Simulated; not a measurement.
# In4Se4 sheet: levels of theory, part 2 of 2

The task, for In4Se4 sheet: compare levels of theory; the runs are relaxing the atoms and single point.

DFT PBE+D3(BJ), scalar-relativistic, plane waves, PAW, and further levels as typed in the inputs.

## 3. Single point: LDA

It takes the final geometry of step 2.

input.yaml reads:

```yaml
crystal:
  lattice:
    - [4.04, 0.0, 0.0]
    - [-2.02, 3.4641016151, 0.0]
    - [0.0, 0.0, 51.2000000031]
  atoms:
    - { symbol: Se, position: [0.3351617303, 0.6703234606, 0.1754389247] }
    - { symbol: In, position: [0.0005648111, 0.0011296222, 0.2007972614] }
    - { symbol: In, position: [0.0005918344, 0.0011836688, 0.2553529848] }
    - { symbol: Se, position: [0.3352585453, 0.6705170905, 0.2806483994] }
    - { symbol: Se, position: [-0.0006754885, -0.001350977, 0.3385169068] }
    - { symbol: In, position: [0.6647190984, 0.3294381967, 0.3637793094] }
    - { symbol: In, position: [0.6648962687, 0.3297925374, 0.4183348816] }
    - { symbol: Se, position: [-0.0005167997, -0.0010335993, 0.4436938318] }
  periodic: [true, true, false]
scf:
  occupations: { method: gaussian, width: 0.01 }
  n_extra_bands: 6
output:
  eigenvalues: true
  eigenstates: { kpoints: [[0.0, 0.0, 0.0]], top_band: c3, e_range: [-3, 4] }
kpoints:
  mp_grid: { grid: [10, 10, 1] }
hamiltonian:
  xc: lda
```

On the command line:

```
$ dft run input.yaml --threads 4 --pin off --max-ram 12288MiB --backend cpu --events-out ev --progress --plain --runs-dir out
```

Standard output (excerpt; [...] marks lines left out):

```text
Warning: RAYON_NUM_THREADS=4 ignored (pool sized by the plan → 4); use --threads N
scf.n_extra_bands = 6 over 58 filled bands (N_el = 116.0): the run solves 64 bands
[...]
Pseudopotentials: kind: paw
Pseudopotential: Se, paw, valence charge 16, recommended cutoff 420 eV (normal), Se.paw
Pseudopotential: In, paw, valence charge 13, recommended cutoff 420 eV (normal), In.paw
Functional definition: SPW92
[...]
Crystal: 8 atoms, lattice volume = 716.542 Å³
Basis set: ecut = 420 eV, 14103 PW (Γ)
Bands: 64, of which v1, the nominal top of the filled ones, is band 58 counted from 1 (57 counted from 0)
Symmetry: 2 space group operations
Space group: Cm (ITA 8), of the structure as read, at distance tolerance 8.9e-5 Å
k-points: 31 of 100 (time reversal used)
[...]
SCF iter   1: F=—  HF=-43365.312745 eV  |F-HF|=—  |Δ(HF+E_count)|=         —  Δρ=3.97e-3  dr2=2.20e-1  ethr=1.77e-3  ⟨swp⟩=10.1  Hψ=9977  notcnv=0
[...]
SCF iter  11: F=-43365.268934 eV  HF=-43365.268934 eV  |F-HF|=9.79e-9  |Δ(HF+E_count)|=   7.92e-8  Δρ=1.24e-6  dr2=1.65e-8  ethr=8.62e-11  ⟨swp⟩=13.4  Hψ=7136  notcnv=0
[...]
NSCF: frozen V_eff on 1 k-points
SCF converged after 11 iterations
Free energy (F): -43365.268934 eV
[...]
E sigma→0 (E₀):  -43365.268934 eV
Fermi energy:    -5.407646 eV
[...]
--- Band table (eV; the first three rows and the last of 31) ---
[...]
```

Wall time 33 s (4 threads of Intel Xeon Platinum 8488C (Sapphire Rapids), shared host); peak memory 1.8 GiB.

## 4. Single point: PBE

It takes the final geometry of step 2.

Edit input.yaml of step 3 so:

```diff
@@ -24,2 +24,2 @@
 hamiltonian:
-  xc: lda
+  xc: pbe
```

On the command line:

```
$ dft run input.yaml --threads 4 --pin off --max-ram 12288MiB --backend cpu --events-out ev --progress --plain --runs-dir out
```

Standard output (excerpt; [...] marks lines left out):

```text
Warning: RAYON_NUM_THREADS=4 ignored (pool sized by the plan → 4); use --threads N
scf.n_extra_bands = 6 over 58 filled bands (N_el = 116.0): the run solves 64 bands
[...]
[... 4 set-up lines as earlier in the session ...]
[...]
Crystal: 8 atoms, lattice volume = 716.542 Å³
Basis set: ecut = 420 eV, 14103 PW (Γ)
Bands: 64, of which v1, the nominal top of the filled ones, is band 58 counted from 1 (57 counted from 0)
[... 2 set-up lines as earlier in the session ...]
k-points: 31 of 100 (time reversal used)
[...]
SCF iter   1: F=—  HF=-44271.811507 eV  |F-HF|=—  |Δ(HF+E_count)|=         —  Δρ=1.24e-3  dr2=7.72e-2  ethr=1.77e-3  ⟨swp⟩=10.2  Hψ=9987  notcnv=0
[...]
SCF iter  11: F=-44271.800984 eV  HF=-44271.800984 eV  |F-HF|=1.26e-8  |Δ(HF+E_count)|=   4.19e-8  Δρ=8.15e-7  dr2=2.25e-8  ethr=8.62e-11  ⟨swp⟩=12.5  Hψ=5958  notcnv=0
[...]
NSCF: frozen V_eff on 1 k-points
SCF converged after 11 iterations
Free energy (F): -44271.800984 eV
[...]
E sigma→0 (E₀):  -44271.800984 eV
Fermi energy:    -5.101996 eV
[...]
--- Band table (eV; the first three rows and the last of 31) ---
[...]
```

Run time: 33 s. Hardware: 4 threads of Intel Xeon Platinum 8488C (Sapphire Rapids), shared host; peak memory 1.9 GiB.

## 5. Results

This closing draws on all 2 parts.

```
step       level  energy (eV)  gap on the mesh (eV)     time
   2  PBE+D3(BJ)   -44273.886                  1.08  1.8 min
   3         LDA   -43365.269                  0.90     33 s
   4         PBE   -44271.801                  1.08     33 s
```

Totals of different systems or levels have different zeros; only balanced differences at one level mean anything.

The gap on the mesh runs from 0.90 eV with LDA to 1.08 eV with PBE.

The gaps are Kohn-Sham values of a semilocal functional, not quasiparticle or optical gaps. Such gaps usually fall short of the measured ones.
